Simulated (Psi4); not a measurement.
**PBE-D4/def2-SVP (core potential, IEF-PCM water) run of BiH2F (SMILES [H][Bi]([H])[F])**

Aim: the energy difference between two shapes of BiH2F at PBE-D4/def2-SVP (core potential, IEF-PCM water), from 2 runs. 

Program for the calculation: Psi4 1.11.

4 further runs of the same task are left out: 3 that didn't finish, 1 set aside as unsound or not needed.

## Step 1: The molecule

The species is BiH2F (4 atoms), meant as a singlet with charge 0. SMILES: `[H][Bi]([H])[F]`. The shape comes from GFN2-xTB, which is rough for such elements, and wasn't checked as a minimum.

Bond lengths: Bi1–F4 2.086 Å, Bi1–H2 1.769 Å, Bi1–H3 1.768 Å. Angles: H2–Bi1–F4 90.5°, H3–Bi1–F4 90.5°, H2–Bi1–H3 87.9°.

## Step 2: The energy at PBE-D4/def2-SVP (core potential, IEF-PCM water)

File bifh2.in:

```
memory 1600 MB

molecule {
  0 1
  Bi
  H 1 r2
  H 1 r3 2 a3
  F 1 r4 3 a4 2 d4

  r2 = 1.768523
  r3 = 1.768169
  a3 = 87.94325
  r4 = 2.086254
  a4 = 90.52848
  d4 = -90.47892
  symmetry c1
  no_reorient
  no_com
}

set {
  basis def2-SVP
  scf_type direct
  pcm true
}

pcm = {
  Units = Angstrom
  Medium {
    SolverType = IEFPCM
    Solvent = Water
  }
  Cavity {
    Type = GePol
    RadiiSet = UFF
    Scaling = False
    Area = 0.4
    Mode = Implicit
  }
}

result = energy('pbe-d4')
print_variables()
```

Run with:

```
$ psi4 -n 1 bifh2.in bifh2.out
```

bifh2.out:

```text
[...]
    !!!  WARNING: ECP capability is in beta. Please check occupations closely.  !!!
[...]
  Running in c1 symmetry.
[...]
  Nuclear repulsion =   69.954024332061039
[...]
  Multiplicity = 1
[...]
  Nalpha       = 17
  Nbeta        = 17
[...]
    Number of basis functions: 50
[...]
   @DF-RKS iter   1:  -315.41994401076403   -1.73894e+00   9.49544e-03 ADIIS/DIIS
[...]
   @RKS iter  10:  -315.52009822919661   -7.19263e-09   3.54175e-07 DIIS
[...]
    Orbital Energies [Eh]
    ---------------------
    Doubly Occupied:
       1A    -24.179354     2A     -5.784787     3A     -3.560978
       4A     -3.555707     5A     -3.552229     6A     -1.013022
       7A     -0.991056     8A     -0.988000     9A     -0.987041
      10A     -0.982691    11A     -0.934450    12A     -0.555214
      13A     -0.319838    14A     -0.303493    15A     -0.289523
      16A     -0.255258    17A     -0.231309
[...]
  @RKS Final Energy:  -315.52009822919661
   => Energetics <=
    Nuclear Repulsion Energy =             69.9540243320610386
    One-Electron Energy =                -653.6804899520853951
    Two-Electron Energy =                 296.5271796084402354
    DFT Exchange-Correlation Energy =     -28.3016345718419515
    Empirical Dispersion Energy =          -0.0019279954214659
    VV10 Nonlocal Energy =                  0.0000000000000000
    PCM Polarization Energy =              -0.0172496503491451
    Total Energy =                       -315.5200982291966056
[...]
 Multipole Moments:
 ------------------------------------------------------------------------------------
     Multipole            Electronic (a.u.)      Nuclear  (a.u.)        Total (a.u.)
 ------------------------------------------------------------------------------------
 L = 1.  Multiply by 2.5417464519 to convert [e a0] to [Debye]
 Dipole X            :        -26.1569175           24.4076722           -1.7492453
 Dipole Y            :         -2.9771304            2.6240303           -0.3531001
 Dipole Z            :         -3.1018678            2.7341899           -0.3676779
 Magnitude           :                                                    1.8220115
[...]
```

Wall time 8.4 s (1 thread of AMD EPYC 7R43 (Zen 3), shared host); peak memory 0.32 GiB.

## Step 3: The distorted shape at the same level

File input.inp:

```
memory 1.6 GB

molecule mol {
  Bi    -0.109442     0.179119     0.652377
  H      1.501657     0.023998    -0.165134
  H     -0.591071     1.224511    -0.239367
  F     -0.785061    -1.278719    -0.337272
  symmetry c1
  no_reorient
  no_com
}

set basis def2-SVP
set scf_type direct
set pcm true

pcm = {
  Units = Angstrom
  Medium {
    SolverType = IEFPCM
    Solvent = Water
  }
  Cavity {
    Type = GePol
    RadiiSet = UFF
    Scaling = False
    Area = 0.4
    Mode = Implicit
  }
}

energy("pbe-d4")
```

Run with:

```
$ psi4 -n 1 input.inp input.out
```

input.out:

```text
[...]
    !!!  WARNING: ECP capability is in beta. Please check occupations closely.  !!!
[...]
  Running in c1 symmetry.
[...]
  Nuclear repulsion =   77.038204202384122
[...]
  Multiplicity = 1
[...]
  Nalpha       = 17
  Nbeta        = 17
[...]
    Number of basis functions: 50
[...]
   @DF-RKS iter   1:  -315.32916488210520   -1.57312e+00   1.06287e-02 DIIS/ADIIS
[...]
   @RKS iter  10:  -315.45283066051263   -7.68568e-09   3.28011e-07 DIIS
[...]
    Orbital Energies [Eh]
    ---------------------
    Doubly Occupied:
       1A    -24.200012     2A     -5.778607     3A     -3.555708
       4A     -3.551206     5A     -3.546215     6A     -1.059774
       7A     -0.995977     8A     -0.985286     9A     -0.984546
      10A     -0.978758    11A     -0.937715    12A     -0.571587
      13A     -0.349698    14A     -0.333736    15A     -0.320094
      16A     -0.267750    17A     -0.215914
[...]
  @RKS Final Energy:  -315.45283066051263
   => Energetics <=
    Nuclear Repulsion Energy =             77.0382042023841223
    One-Electron Energy =                -667.3578885204128710
    Two-Electron Energy =                 303.2847143744110099
    DFT Exchange-Correlation Energy =     -28.4048309707004982
    Empirical Dispersion Energy =          -0.0019828414976403
    VV10 Nonlocal Energy =                  0.0000000000000000
    PCM Polarization Energy =              -0.0110469046967559
    Total Energy =                       -315.4528306605126318
[...]
 Multipole Moments:
 ------------------------------------------------------------------------------------
     Multipole            Electronic (a.u.)      Nuclear  (a.u.)        Total (a.u.)
 ------------------------------------------------------------------------------------
 L = 1.  Multiply by 2.5417464519 to convert [e a0] to [Debye]
 Dipole X            :         16.3868890          -16.3879487           -0.0010597
 Dipole Y            :         12.6936531          -11.6033436            1.0903095
 Dipole Z            :        -21.1248053           21.8541573            0.7293520
 Magnitude           :                                                    1.3117661
[...]
```

It took 8.1 s on 1 thread of AMD EPYC 7R43 (Zen 3), shared host; peak memory 0.33 GiB.

## Step 4: What came out

At PBE-D4/def2-SVP (core potential, IEF-PCM water):

```
                                   quantity          value
                  first shape: total energy  -315.52010 Eh
                 first shape: dipole moment         4.63 D
                   first shape: HOMO energy       -6.29 eV
                   first shape: LUMO energy       -1.82 eV
                 first shape: HOMO–LUMO gap        4.48 eV
             first shape: dispersion energy   -5.06 kJ/mol
    first shape: solvent term in the energy   -45.3 kJ/mol
              distorted shape: total energy  -315.45283 Eh
             distorted shape: dipole moment         3.33 D
               distorted shape: HOMO energy       -5.88 eV
               distorted shape: LUMO energy       -1.18 eV
             distorted shape: HOMO–LUMO gap        4.70 eV
         distorted shape: dispersion energy   -5.21 kJ/mol
distorted shape: solvent term in the energy   -29.0 kJ/mol
     energy change with the atoms displaced       1.830 eV
```

What this shows: With the atoms displaced the energy rises by 1.83 eV (177 kJ/mol). The first shape isn't relaxed at this level, so the change isn't measured from a minimum.
